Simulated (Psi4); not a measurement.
# CCSD(T)/def2-SVP (core potential) run of CHClInNO (SMILES O=C=[N][InH][Cl]), part 2 of 2

Psi4 1.11. The steps go on from the part before.

**3. The distorted shape**

Input file calc.dat:

```
memory 2200 mb

molecule {
  0 1
  O      1.941769    -2.614519    -0.208869
  C      1.210369    -1.765019     0.112331
  N      0.450469    -0.921019     0.515131
  In    -0.430431     0.733781    -0.235669
  Cl     0.186769     1.087881    -2.438969
  H     -1.790100     2.008300     0.921200
  symmetry c1
}

set globals {
  puream true
  e_convergence 1e-09
  d_convergence 1e-08
  scf_type pk
  num_frozen_docc 12
}

energy('ccsd(t)/def2-SVP')
```

Run with:

```bash
$ psi4 calc.dat calc.out -n 1
```

calc.out:

```text
Psi4 1.11 release

   => Loading Basis Set <=

    Name: DEF2-SVP
    Role: ORBITAL
    Keyword: BASIS

    !!!  WARNING: ECP capability is in beta. Please check occupations closely.  !!!

         ---------------------------------------------------------
                                   SCF
                              RHF Reference
                        1 Threads,   2098 MiB Core
         ---------------------------------------------------------

  ==> Geometry <==

    Molecular point group: c1
    Full point group: C1

    Geometry (in Angstrom), charge = 0, multiplicity = 1:

       Center              X                  Y                   Z               Mass
    ------------   -----------------  -----------------  -----------------  -----------------
         O            1.904649232655    -2.865889182658     0.341831305668    15.994914619570
         C            1.173249232655    -2.016389182658     0.663031305668    12.000000000000
         N            0.413349232655    -1.172389182658     1.065831305668    14.003074004430
         IN          -0.467550767345     0.482410817342     0.315031305668   114.903878776000
         CL           0.149649232655     0.836510817342    -1.888268694332    34.968852682000
         H           -1.827219767345     1.756929817342     1.471900305668     1.007825032230

  Running in c1 symmetry.

  Rotational constants: A =      0.11068  B =      0.04569  C =      0.03234 [cm^-1]
  Rotational constants: A =   3318.06161  B =   1369.80698  C =    969.54597 [MHz]
  Nuclear repulsion =  272.955560766266672

  Charge       = 0
  Multiplicity = 1
  Electrons    = 60
  Nalpha       = 30
  Nbeta        = 30

  ==> Algorithm <==

  SCF Algorithm Type is PK.
  DIIS enabled.
  MOM disabled.
  Fractional occupation disabled.
  Guess Type is SAD.
  Energy threshold   = 1.00e-09
  Density threshold  = 1.00e-08
  Integral threshold = 1.00e-12

  ==> Primary Basis <==

  Basis Set: DEF2-SVP
    Blend: DEF2-SVP
    Number of shells: 39
    Number of basis functions: 91
    Number of Cartesian functions: 97
    Spherical Harmonics?: true
    Max angular momentum: 2

  Core potential: DEF2-SVP
    Number of shells: 4
    Number of ECP primitives: 18
    Number of ECP core electrons: 28
    Max angular momentum: 3

  ==> Integral Setup <==

  Using in-core PK algorithm.
   Calculation information:
      Number of atoms:                   6
      Number of AO shells:              39
      Number of primitives:             82
      Number of atomic orbitals:        97
      Number of basis functions:        91

      Integral cutoff                 1.00e-12
      Number of threads:                 1

  Performing in-core PK
  Using 17526782 doubles for integral storage.
  We computed 237114 shell quartets total.
  Whereas there are 304590 unique shell quartets.

  ==> DiskJK: Disk-Based J/K Matrices <==

    J tasked:                  Yes
    K tasked:                  Yes
    wK tasked:                  No
    Memory [MiB]:             1573
    Schwarz Cutoff:          1E-12

  Minimum eigenvalue in the overlap matrix is 3.0761754022E-03.
  Reciprocal condition number of the overlap matrix is 7.2968136681E-04.
    Using symmetric orthogonalization.

  ==> Pre-Iterations <==

  SCF Guess: Superposition of Atomic Densities via on-the-fly atomic UHF (no occupation information).

   -------------------------
    Irrep   Nso     Nmo
   -------------------------
     A         91      91
   -------------------------
    Total      91      91
   -------------------------

  ==> Iterations <==

                        Total Energy        Delta E     RMS |[F,P]|

   @RHF iter SAD:  -814.21920039937174   -8.14219e+02   0.00000e+00
   @RHF iter   1:  -816.10926760897678   -1.89007e+00   5.94368e-03 DIIS/ADIIS
   @RHF iter   2:  -816.19152558556732   -8.22580e-02   3.64218e-03 DIIS/ADIIS
   @RHF iter   3:  -816.23439702111568   -4.28714e-02   4.02603e-04 DIIS/ADIIS
   @RHF iter   4:  -816.23506890135491   -6.71880e-04   1.26837e-04 DIIS/ADIIS
   @RHF iter   5:  -816.23515884071458   -8.99394e-05   5.44921e-05 DIIS
   @RHF iter   6:  -816.23517532052188   -1.64798e-05   2.05221e-05 DIIS
   @RHF iter   7:  -816.23517784534067   -2.52482e-06   4.41748e-06 DIIS
   @RHF iter   8:  -816.23517815038213   -3.05041e-07   1.19193e-06 DIIS
   @RHF iter   9:  -816.23517817204413   -2.16620e-08   4.63891e-07 DIIS
   @RHF iter  10:  -816.23517817610661   -4.06249e-09   1.68568e-07 DIIS
   @RHF iter  11:  -816.23517817678930   -6.82689e-10   5.30787e-08 DIIS
   @RHF iter  12:  -816.23517817685047   -6.11635e-11   1.62121e-08 DIIS
   @RHF iter  13:  -816.23517817685331   -2.84217e-12   5.25506e-09 DIIS
  Energy and wave function converged.

  ==> Post-Iterations <==

    Orbital Energies [Eh]
    ---------------------

    Doubly Occupied:

       1A   -104.788924     2A    -20.597801     3A    -15.579973
       4A    -11.403430     5A    -10.551055     6A     -8.025463
       7A     -8.023178     8A     -8.023014     9A     -5.460262
      10A     -3.722097    11A     -3.716305    12A     -3.712981
      13A     -1.442656    14A     -1.229795    15A     -1.129871
      16A     -1.105793    17A     -1.104251    18A     -1.101898
      19A     -1.098001    20A     -1.044557    21A     -0.729720
      22A     -0.681437    23A     -0.641912    24A     -0.638331
      25A     -0.532407    26A     -0.475246    27A     -0.470305
      28A     -0.441633    29A     -0.439045    30A     -0.423312

    Virtual:

      31A      0.019928    32A      0.021798    33A      0.106383
      34A      0.149274    35A      0.200002    36A      0.222956
      37A      0.246173    38A      0.285456    39A      0.309821
      40A      0.320693    41A      0.376508    42A      0.440614
      43A      0.489208    44A      0.501005    45A      0.543388
      46A      0.589720    47A      0.637346    48A      0.680267
      49A      0.748506    50A      0.765992    51A      0.818487
      52A      0.882291    53A      1.019196    54A      1.042069
      55A      1.046412    56A      1.059736    57A      1.065962
      58A      1.116309    59A      1.135529    60A      1.144607
      61A      1.217340    62A      1.224411    63A      1.273077
      64A      1.312998    65A      1.363239    66A      1.426360
      67A      1.507522    68A      1.520262    69A      1.695702
      70A      1.731424    71A      1.819219    72A      1.823675
      73A      1.849225    74A      1.861983    75A      1.923095
      76A      2.008578    77A      2.542053    78A      2.586235
      79A      2.890100    80A      2.908331    81A      3.017508
      82A      3.018019    83A      3.114080    84A      3.719024
      85A      3.802453    86A      3.810847    87A      4.231061
      88A     16.334239    89A     16.854916    90A     17.407183
      91A     61.611624

    Final Occupation by Irrep:
              A
    DOCC [    30 ]
    NA   [    30 ]
    NB   [    30 ]

  @RHF Final Energy:  -816.23517817685331

   => Energetics <=

    Nuclear Repulsion Energy =            272.9555607662666716
    One-Electron Energy =               -1741.7121660272805457
    Two-Electron Energy =                 652.5214270841605639
    Total Energy =                       -816.2351781768533101

Computation Completed

Properties will be evaluated at   0.000000,   0.000000,   0.000000 [a0]

Properties computed using the SCF density matrix

 Multipole Moments:

 ------------------------------------------------------------------------------------
     Multipole            Electronic (a.u.)      Nuclear  (a.u.)        Total (a.u.)
 ------------------------------------------------------------------------------------

 L = 1.  Multiply by 2.5417464519 to convert [e a0] to [Debye]
 Dipole X            :        -31.1216461           30.3648469           -0.7567992
 Dipole Y            :         33.1825058          -32.3595416            0.8229642
 Dipole Z            :         19.0235604          -18.5936818            0.4298786
 Magnitude           :                                                    1.1978359

 ------------------------------------------------------------------------------------

	total time  =          1 seconds =       0.02 minutes
 MINTS: Wrapper to libmints.

   Calculation information:
      Number of threads:                 1
      Number of atoms:                   6
      Number of AO shells:              39
      Number of SO shells:              39
      Number of primitives:             82
      Number of atomic orbitals:        97
      Number of basis functions:        91

      Number of irreps:                  1
      Integral cutoff                 1.00e-12
      Number of functions per irrep: [  91 ]

 OEINTS: Overlap, kinetic, potential, dipole, and quadrupole integrals
         stored in file 35.

      Computing two-electron integrals...done
      Computed 6618600 non-zero two-electron integrals.
        Stored in file 33.

	Wfn Parameters:
	--------------------
	Wavefunction         = CCSD_T
	Number of irreps     = 1
	Number of MOs        = 91
	Number of active MOs = 79
	AO-Basis             = NONE
	Semicanonical        = false
	Reference            = RHF
	Print Level          = 1

	IRREP	# MOs	# FZDC	# DOCC	# SOCC	# VIRT	# FZVR
	-----	-----	------	------	------	------	------
	 A	   91	    12	    18	    0	    61	    0
	Transforming integrals...
	IWL integrals will be deleted.
	(OO|OO)...
	Presorting SO-basis two-electron integrals.
	Sorting File: SO Ints (nn|nn) nbuckets = 1
	Constructing frozen core operators
	Starting first half-transformation.
	Sorting half-transformed integrals.
	First half integral transformation complete.
	Starting second half-transformation.
	Two-electron integral transformation complete.
	(OO|OV)...
	Starting second half-transformation.
	Two-electron integral transformation complete.
	(OO|VV)...
	Starting second half-transformation.
	Two-electron integral transformation complete.
	(OV|OO)...
	Starting first half-transformation.
	Sorting half-transformed integrals.
	First half integral transformation complete.
	Starting second half-transformation.
	Two-electron integral transformation complete.
	(OV|OV)...
	Starting second half-transformation.
	Two-electron integral transformation complete.
	(OV|VV)...
	Starting second half-transformation.
	Two-electron integral transformation complete.
	(VV|OO)...
	Starting first half-transformation.
	Sorting half-transformed integrals.
	First half integral transformation complete.
	Starting second half-transformation.
	Two-electron integral transformation complete.
	(VV|OV)...
	Starting second half-transformation.
	Two-electron integral transformation complete.
	(VV|VV)...
	Starting second half-transformation.
	Two-electron integral transformation complete.
	Frozen core energy     =   -882.90008692535355

	Size of irrep 0 of <ab|cd> integrals:     13.846 (MW) /    110.767 (MB)
	Total:                                    13.846 (MW) /    110.767 (MB)

	Size of irrep 0 of <ia|bc> integrals:      4.086 (MW) /     32.685 (MB)
	Total:                                     4.086 (MW) /     32.685 (MB)

	Size of irrep 0 of tijab amplitudes:       1.206 (MW) /      9.645 (MB)
	Total:                                     1.206 (MW) /      9.645 (MB)

	Nuclear Rep. energy          =    272.95556076626667
	SCF energy                   =   -816.23517817685331
	One-electron energy          =   -383.12096199294746
	Two-electron energy          =    176.83030997518131
	Reference energy             =   -816.23517817685297

	total time  =          3 seconds =       0.05 minutes
            **************************
            *                        *
            *        CCENERGY        *
            *                        *
            **************************

    Nuclear Rep. energy (wfn)     =  272.955560766266672
    SCF energy          (wfn)     = -816.235178176853310
    Reference energy    (file100) = -816.235178176852969

    Input parameters:
    -----------------
    Wave function   =     CCSD_T
    Reference wfn   =     RHF
    Brueckner       =     No
    Memory (Mbytes) =     2200.0
    Maxiter         =     50
    R_Convergence   =     1.0e-07
    E_Convergence   =     1.0e-09
    Restart         =     Yes
    DIIS            =     Yes
    AO Basis        =     NONE
    ABCD            =     NEW
    Cache Level     =     2
    Cache Type      =     LOW
    Print Level     =     1
    Num. of threads =     1
    # Amps to Print =     10
    Print MP2 Amps? =     No
    Analyze T2 Amps =     No
    Print Pair Ener =     No
    Local CC        =     No
    SCS-MP2         =     False
    SCSN-MP2        =     False
    SCS-CCSD        =     False

MP2 correlation energy -0.6703073542491129
                Solving CC Amplitude Equations
                ------------------------------
  Iter             Energy              RMS        T1Diag      D1Diag    New D1Diag    D2Diag
  ----     ---------------------    ---------   ----------  ----------  ----------   --------
     0        -0.670307354249113    0.000e+00    0.000000    0.000000    0.000000    0.149099
     1        -0.664186722188407    1.031e-01    0.012474    0.042739    0.042739    0.167885
     2        -0.686129567795808    4.209e-02    0.012191    0.038715    0.038715    0.183621
     3        -0.693072373540279    1.956e-02    0.015087    0.048493    0.048493    0.200256
     4        -0.692781766554516    4.553e-03    0.015459    0.049415    0.049415    0.203270
     5        -0.692728988441294    1.952e-03    0.015587    0.049861    0.049861    0.204339
     6        -0.692753470810502    6.747e-04    0.015626    0.049991    0.049991    0.204653
     7        -0.692742498602344    2.698e-04    0.015632    0.049992    0.049992    0.204704
     8        -0.692737462364983    1.004e-04    0.015633    0.049985    0.049985    0.204711
     9        -0.692740358633791    3.510e-05    0.015633    0.049982    0.049982    0.204714
    10        -0.692739645436377    1.538e-05    0.015634    0.049979    0.049979    0.204714
    11        -0.692739575442993    6.873e-06    0.015634    0.049977    0.049977    0.204714
    12        -0.692739306270366    3.112e-06    0.015634    0.049977    0.049977    0.204714
    13        -0.692739226246823    1.353e-06    0.015634    0.049976    0.049976    0.204714
    14        -0.692739177228026    5.307e-07    0.015634    0.049976    0.049976    0.204713
    15        -0.692739183552556    2.214e-07    0.015634    0.049976    0.049976    0.204713
    16        -0.692739188999647    9.689e-08    0.015634    0.049976    0.049976    0.204713
    17        -0.692739189496222    4.466e-08    0.015634    0.049976    0.049976    0.204713
    18        -0.692739190050156    1.887e-08    0.015634    0.049976    0.049976    0.204713

    Iterations converged.

    Largest TIA Amplitudes:
             11   4        -0.0357187642
             10   5        -0.0334478731
             14   0        -0.0259111386
             10   7        -0.0249304631
             12   1        -0.0207923139
             11   6        -0.0184606738
              9   1         0.0178354283
             11   1         0.0152320186
             15  28         0.0145270016
             10  17         0.0143224777

    Largest TIjAb Amplitudes:
     17  17   1   1        -0.1172764252
     17  17   1   3         0.0478606061
     17  17   3   1         0.0478606061
     15  15   5   5        -0.0388755507
     17  17   1  18         0.0355175175
     17  17  18   1         0.0355175175
     15  15   5   7        -0.0296514070
     15  15   7   5        -0.0296514070
     16  16   4   4        -0.0295694695
     11  11   4   4        -0.0284594076

    SCF energy       (wfn)                    = -816.235178176853310
    Reference energy (file100)                = -816.235178176852969

    Opposite-spin MP2 correlation energy      =   -0.486757097401176
    Same-spin MP2 correlation energy          =   -0.183550256847937
    Singles MP2 correlation energy            =   -0.000000000000000
    MP2 correlation energy                    =   -0.670307354249113
      * MP2 total energy                      = -816.905485531102045

    Opposite-spin CCSD correlation energy     =   -0.529780392656707
    Same-spin CCSD correlation energy         =   -0.162958797393448
    Singles CCSD correlation energy           =    0.000000000000000
    CCSD correlation energy                   =   -0.692739190050156
      * CCSD total energy                     = -816.927917366903102

            **************************
            *                        *
            *        CCTRIPLES       *
            *                        *
            **************************

    Wave function   =    CCSD_T
    Reference wfn   =      RHF

    Nuclear Rep. energy (wfn)                =  272.955560766266672
    SCF energy          (wfn)                = -816.235178176853310
    Reference energy    (file100)            = -816.235178176852969
    CCSD energy         (file100)            =   -0.692739190050156
    Total CCSD energy   (file100)            = -816.927917366903102

    Number of ijk index combinations:             1140
    Approx. words needed per explicit thread:          907924
    Number of threads for explicit ijk threading:    1

    MKL num_threads set to 1 for explicit threading.

    (T) energy                                =   -0.025861096450664
      * CCSD(T) total energy                  = -816.953778463353842

    Psi4 run time: 0:00:34.49
```

Run time: 35 s. Hardware: 1 thread of Intel Xeon 6975P-C (Granite Rapids), shared host; peak memory 0.58 GiB.

**4. Results**

What follows sums up all 2 parts.

At CCSD(T)/def2-SVP (core potential), 12 core orbitals frozen:

| quantity | value |
| --- | --- |
| first shape: total energy | -816.98533 Eh |
| first shape: HOMO energy (Hartree–Fock orbitals) | -11.77 eV |
| first shape: LUMO energy (Hartree–Fock orbitals) | 0.63 eV |
| first shape: HOMO–LUMO gap (Hartree–Fock orbitals) | 12.40 eV |
| first shape: correlation energy (12 core orbitals frozen) | -713.5 mEh |
| first shape: (T) correction | -25.10 mEh |
| first shape: T1 diagnostic | 0.015 |
| distorted shape: total energy | -816.95378 Eh |
| distorted shape: HOMO energy (Hartree–Fock orbitals) | -11.52 eV |
| distorted shape: LUMO energy (Hartree–Fock orbitals) | 0.54 eV |
| distorted shape: HOMO–LUMO gap (Hartree–Fock orbitals) | 12.06 eV |
| distorted shape: correlation energy (12 core orbitals frozen) | -718.6 mEh |
| distorted shape: (T) correction | -25.86 mEh |
| distorted shape: T1 diagnostic | 0.016 |
| energy change with the In4–H6 bond stretched from 1.687 to 2.194 Å | 0.859 eV |

**Reading.** With the In4–H6 bond stretched from 1.687 to 2.194 Å the energy rises by 0.86 eV (82.8 kJ/mol). The first shape isn't relaxed at this level, so the change isn't measured from a minimum. The triples (first shape) make up 3.5 % of the correlation energy. The triples (distorted shape) make up 3.6 % of the correlation energy.
